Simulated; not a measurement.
# A workflow on [FKNO3]− (SMILES [F][K].O=[N+]([O-])[O-])

Wanted: a series of 40 runs (LC-wPBE/def2-TZVP, MP2/def2-TZVP, rPW86-PBE-D3(BJ)-ATM/def2-TZVP, wB97X-V/def2-TZVP, HF/def2-TZVP, BLYP-D4/def2-TZVP, B3LYP-D3(BJ)/def2-TZVP, revPBE/def2-TZVP) of [FKNO3]−. 

Program for the calculation: unnamed code.

## 1. The structure to begin with

The species is [FKNO3]− (6 atoms), typed as a singlet with charge -1. SMILES: `[F][K].O=[N+]([O-])[O-]`. Geometry: a GFN2-xTB relaxation, a rough one for these elements and not checked as a minimum.

Bond lengths: F1–K2 2.032 Å, K2–O3 2.284 Å, K2–N4 2.517 Å, O3–N4 1.227 Å, N4–O5 1.211 Å, K2–O6 2.281 Å, N4–O6 1.227 Å. Some angles: F1–K2–O3 151.8°, F1–K2–N4 163.7°, F1–K2–O6 151.7°, O3–K2–N4 29.1°, O3–K2–O6 55.1°, N4–K2–O6 29.1°, K2–O3–N4 86.1°, K2–N4–O3 64.8°, K2–N4–O5 146.3°, K2–N4–O6 64.7°.

## 2. A single-point energy at LC-wPBE/def2-TZVP (run 1)

run.yaml reads:

```yaml
crystal:
  periodic: [false, false, false]
  atoms:
    - {symbol: F, position_ang: [-2.544450, 1.994360, -0.802560]}
    - {symbol: K, position_ang: [-0.938530, 0.964810, -0.103530]}
    - {symbol: O, position_ang: [1.252570, 0.331090, -0.222210]}
    - {symbol: "N", position_ang: [0.876910, -0.747960, 0.225420]}
    - {symbol: O, position_ang: [1.367820, -1.783430, -0.166510]}
    - {symbol: O, position_ang: [-0.014320, -0.758870, 1.069380]}
basis:
  gaussian:
    orbitals: def2-TZVP
total_charge: -1
hamiltonian:
  xc: {name: LC-wPBE}
```

Run with:

```console
$ dft run run.yaml --threads 1 --pin off --max-ram 2610MiB --events-out events.jsonl --progress --plain --runs-dir runs
```

The program printed:

```text
Warning: RAYON_NUM_THREADS=1 ignored (pool sized by the plan → 1); use --threads N
Functional definition: LC-wPBE
  name "LC-wPBE"
  parameter omega = 0.4/bohr
  exchange = pbe_x_sr(omega) + exact_x_lr(omega)
  correlation = pbe_c
1089 factors; their error is unknown
324 factors; integrals over basis functions are off by at most 3.9e-5 eV
mean field evaluation 1: about -26658.1806 eV, gradient 7.5e1 eV
mean field evaluation 2: about -26654.1069 eV, gradient 1.0e2 eV
mean field evaluation 4: about -26667.0436 eV, gradient 2.1e0 eV
mean field evaluation 8: about -26667.0322 eV, gradient 3.3e-2 eV
mean field evaluation 16: about -26667.0322 eV, gradient 4.9e-5 eV
mean field -26667.03218481 eV, -979.9953572283 hartree, gradient 1.6e-5 eV, S^2 0.000000; 0 other end points of the search recorded, 0 dependent functions left out
reference -26667.03218483 eV, -979.9953572287 hartree; 30, 30 occupied and 158, 158 virtual orbitals, 1089 factors
Total energy: -26667.03218483 eV, -979.9953572287 hartree
```

Wall time 22 s (1 thread of Intel Xeon at 2.50GHz (Skylake/Cascade Lake), shared host); peak memory 0.29 GiB.

## 3. FK: the energy at LC-wPBE/def2-TZVP (run 2)

molecule.yaml reads:

```yaml
crystal:
  periodic: [false, false, false]
  atoms:
    - {symbol: F, position_ang: [-2.544450, 1.994360, -0.802560]}
    - {symbol: K, position_ang: [-0.938530, 0.964810, -0.103530]}
basis:
  gaussian: {orbitals: def2-TZVP}
hamiltonian: {xc: {name: LC-wPBE}}
```

Run with:

```console
$ dft run molecule.yaml --threads 1 --pin off --max-ram 2610MiB --events-out events.jsonl --progress --plain --runs-dir runs
```

The program printed:

```text
Warning: RAYON_NUM_THREADS=1 ignored (pool sized by the plan → 1); use --threads N
[... 5 set-up lines as earlier in the session ...]
481 factors; their error is unknown
169 factors; integrals over basis functions are off by at most 3.5e-5 eV
mean field evaluation 1: about -19034.1582 eV, gradient 5.3e1 eV
mean field evaluation 2: about -19028.7947 eV, gradient 8.5e1 eV
mean field evaluation 4: about -19038.6421 eV, gradient 7.0e-1 eV
mean field evaluation 8: about -19038.6331 eV, gradient 6.3e-2 eV
mean field evaluation 16: about -19038.6332 eV, gradient 3.1e-5 eV
mean field -19038.63315117 eV, -699.6568634563 hartree, gradient 3.1e-5 eV, S^2 0.000000; 0 other end points of the search recorded, 0 dependent functions left out
reference -19038.63315128 eV, -699.6568634606 hartree; 14, 14 occupied and 50, 50 virtual orbitals, 481 factors
Total energy: -19038.63315128 eV, -699.6568634606 hartree
```

It took 5.2 s on 1 thread of Intel Xeon at 2.50GHz (Skylake/Cascade Lake), shared host; peak memory 0.1 GiB.

Runs 3 to 19 aren't shown in full; the table further down has their settings and results.

## 4. [NO3]− among ghost functions: the energy at wB97X-V/def2-TZVP (with ghost functions) (run 20)

in.yaml reads:

```yaml
basis:
  gaussian:
    orbitals: def2-TZVP
    ghost_atoms: [{symbol: F, position_ang: [-2.544450, 1.994360, -0.802560]}, {symbol: K, position_ang: [-0.938530, 0.964810, -0.103530]}]
crystal:
  periodic: [false, false, false]
  atoms:
    - {symbol: O, position_ang: [1.252570, 0.331090, -0.222210]}
    - {symbol: "N", position_ang: [0.876910, -0.747960, 0.225420]}
    - {symbol: O, position_ang: [1.367820, -1.783430, -0.166510]}
    - {symbol: O, position_ang: [-0.014320, -0.758870, 1.069380]}
total_charge: -1
magnetization:
  spin_polarized: false
  initial_magnetization: 0
hamiltonian:
  xc: {name: wB97X-V}
```

Run with:

```console
$ dft run in.yaml --threads 1 --pin off --max-ram 2610MiB --events-out events.jsonl --progress --plain --runs-dir runs
```

The program printed:

```text
Warning: RAYON_NUM_THREADS=1 ignored (pool sized by the plan → 1); use --threads N
Functional definition: wB97X-V
  name "wB97X-V"
  parameter omega = 0.3/bohr
  parameter cx = 0.167
  parameter cx1 = 0.603
  parameter cx2 = 1.194
  parameter css0 = 0.556
  parameter css1 = -0.257
  parameter cos0 = 1.219
  parameter cos1 = -1.850
  parameter b = 6.0
  parameter c = 0.01
  exchange = spin_sum(e_x_unif_sr(omega)*poly(b97_u_x, 1 - cx, cx1, cx2)) + cx*exact_x_sr(omega) + exact_x_lr(omega)
  correlation = spin_sum(e_c_pw_same_spin*poly(b97_u_same, css0, css1))
      + integral(e_c_pw_opposite_spin*poly(b97_u_opposite, cos0, cos1)) + vv10(b, c)
1009 factors; their error is unknown
201 factors; integrals over basis functions are off by at most 1.2e-4 eV
mean field evaluation 1: about -7622.4883 eV, gradient 6.7e1 eV
mean field evaluation 2: about -7619.4760 eV, gradient 8.8e1 eV
mean field evaluation 4: about -7629.7416 eV, gradient 1.4e0 eV
mean field evaluation 8: about -7629.7472 eV, gradient 3.5e-2 eV
mean field evaluation 16: about -7629.7685 eV, gradient 2.8e-5 eV
mean field -7629.76847712 eV, -280.3888198914 hartree, gradient 2.8e-5 eV, S^2 0.000000; 0 other end points of the search recorded, 0 dependent functions left out
reference -7629.76847371 eV, -280.3888197660 hartree; 16, 16 occupied and 172, 172 virtual orbitals, 1009 factors
Total energy: -7629.76847371 eV, -280.3888197660 hartree
```

Run time: 48 s. Hardware: 1 thread of Intel Xeon at 2.50GHz (Skylake/Cascade Lake), shared host; peak memory 0.48 GiB.

Runs 21 to 39 aren't shown in full; the table further down has their settings and results.

## 5. [NO3]− among ghost functions: a single-point energy at revPBE/def2-TZVP (with ghost functions) (run 40)

input.yaml reads:

```yaml
crystal:
  periodic: [false, false, false]
  atoms:
    - {symbol: O, position_ang: [1.252570, 0.331090, -0.222210]}
    - {symbol: "N", position_ang: [0.876910, -0.747960, 0.225420]}
    - {symbol: O, position_ang: [1.367820, -1.783430, -0.166510]}
    - {symbol: O, position_ang: [-0.014320, -0.758870, 1.069380]}
basis:
  gaussian:
    orbitals: def2-TZVP
    ghost_atoms: [{symbol: F, position_ang: [-2.544450, 1.994360, -0.802560]}, {symbol: K, position_ang: [-0.938530, 0.964810, -0.103530]}]
total_charge: -1
hamiltonian: {xc: {name: revPBE}}
```

Run with:

```console
$ dft run input.yaml --threads 1 --pin off --max-ram 2610MiB --events-out events.jsonl --progress --plain --runs-dir runs
```

The program printed:

```text
Warning: RAYON_NUM_THREADS=1 ignored (pool sized by the plan → 1); use --threads N
Functional definition: revPBE
  name "revPBE"
  parameter kappa = 1.245
  parameter beta = 0.06672455060314922
  exchange = pbe_x(kappa = kappa, mu = beta*pi^2/3)
  correlation = pbe_c(beta = beta)
1009 factors; their error is unknown
mean field evaluation 1: about -7625.5713 eV, gradient 5.7e1 eV
mean field evaluation 2: about -7609.0506 eV, gradient 1.2e2 eV
mean field evaluation 4: about -7630.3843 eV, gradient 8.5e0 eV
mean field evaluation 8: about -7630.5033 eV, gradient 2.3e-1 eV
mean field -7630.50332741 eV, -280.4158251415 hartree, gradient 3.7e-5 eV, S^2 0.000000; 0 other end points of the search recorded, 0 dependent functions left out
reference -7630.50343664 eV, -280.4158291555 hartree; 16, 16 occupied and 172, 172 virtual orbitals, 1009 factors
Total energy: -7630.50343664 eV, -280.4158291555 hartree
```

It took 11 s on 1 thread of Intel Xeon at 2.50GHz (Skylake/Cascade Lake), shared host; peak memory 0.21 GiB.

## 6. Overview of the runs

| run | level | fragment atoms | contact | frozen core orbitals | partner | energy (Eh) | wall time |
| --- | --- | --- | --- | --- | --- | --- | --- |
| 1 | LC-wPBE/def2-TZVP | – | – | – | base | -979.995357 | 22 s |
| 2 | LC-wPBE/def2-TZVP | (1, 2) | base | – | fragment | -699.656863 | 5.2 s |
| 3 | LC-wPBE/def2-TZVP (with ghost functions) | (1, 2) | base | – | fragment with ghosts | -699.658374 | 19 s |
| 4 | LC-wPBE/def2-TZVP | (3, 4, 5, 6) | base | – | fragment | -280.316383 | 6.6 s |
| 5 | LC-wPBE/def2-TZVP (with ghost functions) | (3, 4, 5, 6) | base | – | fragment with ghosts | -280.319483 | 15 s |
| 6 | MP2/def2-TZVP | – | – | 10 | base | -979.082075 | 24 s |
| 7 | MP2/def2-TZVP | (1, 2) | base | 6 | fragment | -699.097584 | 2.2 s |
| 8 | MP2/def2-TZVP (with ghost functions) | (1, 2) | base | 6 | fragment with ghosts | -699.100503 | 19 s |
| 9 | MP2/def2-TZVP | (3, 4, 5, 6) | base | 4 | fragment | -279.959854 | 7.5 s |
| 10 | MP2/def2-TZVP (with ghost functions) | (3, 4, 5, 6) | base | 4 | fragment with ghosts | -279.964756 | 17 s |
| 11 | rPW86-PBE-D3(BJ)-ATM/def2-TZVP | – | – | – | base | -981.472142 | 42 s |
| 12 | rPW86-PBE-D3(BJ)-ATM/def2-TZVP | (1, 2) | base | – | fragment | -700.442872 | 9.7 s |
| 13 | rPW86-PBE-D3(BJ)-ATM/def2-TZVP (with ghost functions) | (1, 2) | base | – | fragment with ghosts | -700.444238 | 31 s |
| 14 | rPW86-PBE-D3(BJ)-ATM/def2-TZVP | (3, 4, 5, 6) | base | – | fragment | -281.008044 | 9.7 s |
| 15 | rPW86-PBE-D3(BJ)-ATM/def2-TZVP (with ghost functions) | (3, 4, 5, 6) | base | – | fragment with ghosts | -281.012146 | 23 s |
| 16 | wB97X-V/def2-TZVP | – | – | – | base | -980.144168 | 50 s |
| 17 | wB97X-V/def2-TZVP | (1, 2) | base | – | fragment | -699.734147 | 9.7 s |
| 18 | wB97X-V/def2-TZVP (with ghost functions) | (1, 2) | base | – | fragment with ghosts | -699.735561 | 41 s |
| 19 | wB97X-V/def2-TZVP | (3, 4, 5, 6) | base | – | fragment | -280.385470 | 18 s |
| 20 | wB97X-V/def2-TZVP (with ghost functions) | (3, 4, 5, 6) | base | – | fragment with ghosts | -280.388820 | 48 s |
| 21 | HF/def2-TZVP | – | – | – | base | -977.727518 | 11 s |
| 22 | HF/def2-TZVP | (1, 2) | base | – | fragment | -698.666269 | 1.4 s |
| 23 | HF/def2-TZVP (with ghost functions) | (1, 2) | base | – | fragment with ghosts | -698.667194 | 9.1 s |
| 24 | HF/def2-TZVP | (3, 4, 5, 6) | base | – | fragment | -279.048080 | 3.3 s |
| 25 | HF/def2-TZVP (with ghost functions) | (3, 4, 5, 6) | base | – | fragment with ghosts | -279.049867 | 8.7 s |
| 26 | BLYP-D4/def2-TZVP | – | – | – | base | -980.331473 | 13 s |
| 27 | BLYP-D4/def2-TZVP | (1, 2) | base | – | fragment | -699.847213 | 4.5 s |
| 28 | BLYP-D4/def2-TZVP (with ghost functions) | (1, 2) | base | – | fragment with ghosts | -699.848666 | 11 s |
| 29 | BLYP-D4/def2-TZVP | (3, 4, 5, 6) | base | – | fragment | -280.464316 | 5.4 s |
| 30 | BLYP-D4/def2-TZVP (with ghost functions) | (3, 4, 5, 6) | base | – | fragment with ghosts | -280.469026 | 11 s |
| 31 | B3LYP-D3(BJ)/def2-TZVP | – | – | – | base | -980.374395 | 16 s |
| 32 | B3LYP-D3(BJ)/def2-TZVP | (1, 2) | base | – | fragment | -699.868998 | 4.5 s |
| 33 | B3LYP-D3(BJ)/def2-TZVP (with ghost functions) | (1, 2) | base | – | fragment with ghosts | -699.870309 | 15 s |
| 34 | B3LYP-D3(BJ)/def2-TZVP | (3, 4, 5, 6) | base | – | fragment | -280.482472 | 5.8 s |
| 35 | B3LYP-D3(BJ)/def2-TZVP (with ghost functions) | (3, 4, 5, 6) | base | – | fragment with ghosts | -280.486026 | 15 s |
| 36 | revPBE/def2-TZVP | – | – | – | base | -980.142170 | 15 s |
| 37 | revPBE/def2-TZVP | (1, 2) | base | – | fragment | -699.715909 | 2.6 s |
| 38 | revPBE/def2-TZVP (with ghost functions) | (1, 2) | base | – | fragment with ghosts | -699.717190 | 11 s |
| 39 | revPBE/def2-TZVP | (3, 4, 5, 6) | base | – | fragment | -280.411131 | 5.7 s |
| 40 | revPBE/def2-TZVP (with ghost functions) | (3, 4, 5, 6) | base | – | fragment with ghosts | -280.415829 | 11 s |

## 7. Summary of results

```
                                                                                                            quantity          value
                                                                  [NO3]− among ghost functions, run 40: total energy  -280.41583 Eh
      interaction energy of the rigid parts FK and [NO3]− (parts in their own basis), rPW86-PBE-D3(BJ)-ATM/def2-TZVP      -0.578 eV
     interaction energy of the rigid parts FK and [NO3]− (parts in the whole basis, counterpoise), wB97X-V/def2-TZVP      -0.538 eV
                   interaction energy of the rigid parts FK and [NO3]− (parts in their own basis), wB97X-V/def2-TZVP      -0.668 eV
                        interaction energy of the rigid parts FK and [NO3]− (parts in their own basis), HF/def2-TZVP      -0.358 eV
     interaction energy of the rigid parts FK and [NO3]− (parts in the whole basis, counterpoise), BLYP-D4/def2-TZVP      -0.375 eV
              interaction energy of the rigid parts FK and [NO3]− (parts in their own basis), B3LYP-D3(BJ)/def2-TZVP      -0.624 eV
interaction energy of the rigid parts FK and [NO3]− (parts in the whole basis, counterpoise), B3LYP-D3(BJ)/def2-TZVP      -0.491 eV
                    interaction energy of the rigid parts FK and [NO3]− (parts in their own basis), revPBE/def2-TZVP      -0.412 eV
```

**Reading.** At rPW86-PBE-D3(BJ)-ATM/def2-TZVP: the interaction energy of the rigid parts FK and [NO3]− (parts in their own basis) is −0.58 eV (−55.7 kJ/mol): the parts attract. At wB97X-V/def2-TZVP: the interaction energy of the rigid parts FK and [NO3]− (parts in the whole basis, counterpoise) is −0.54 eV (−12.4 kcal/mol): the parts attract. The basis-set superposition error is 12.5 kJ/mol. At wB97X-V/def2-TZVP: the interaction energy of the rigid parts FK and [NO3]− (parts in their own basis) is −0.67 eV (−64.5 kJ/mol): the parts attract. At HF/def2-TZVP: the interaction energy of the rigid parts FK and [NO3]− (parts in their own basis) is −0.36 eV (−34.6 kJ/mol): the parts attract. At BLYP-D4/def2-TZVP: the interaction energy of the rigid parts FK and [NO3]− (parts in the whole basis, counterpoise) is −0.38 eV (−36.2 kJ/mol): the parts attract. Active-space methods hold only the correlation inside their space unless a perturbation or CI step follows. Totals of different functionals can't be ranked against each other. All runs together took 10 min, the longest 50 s.
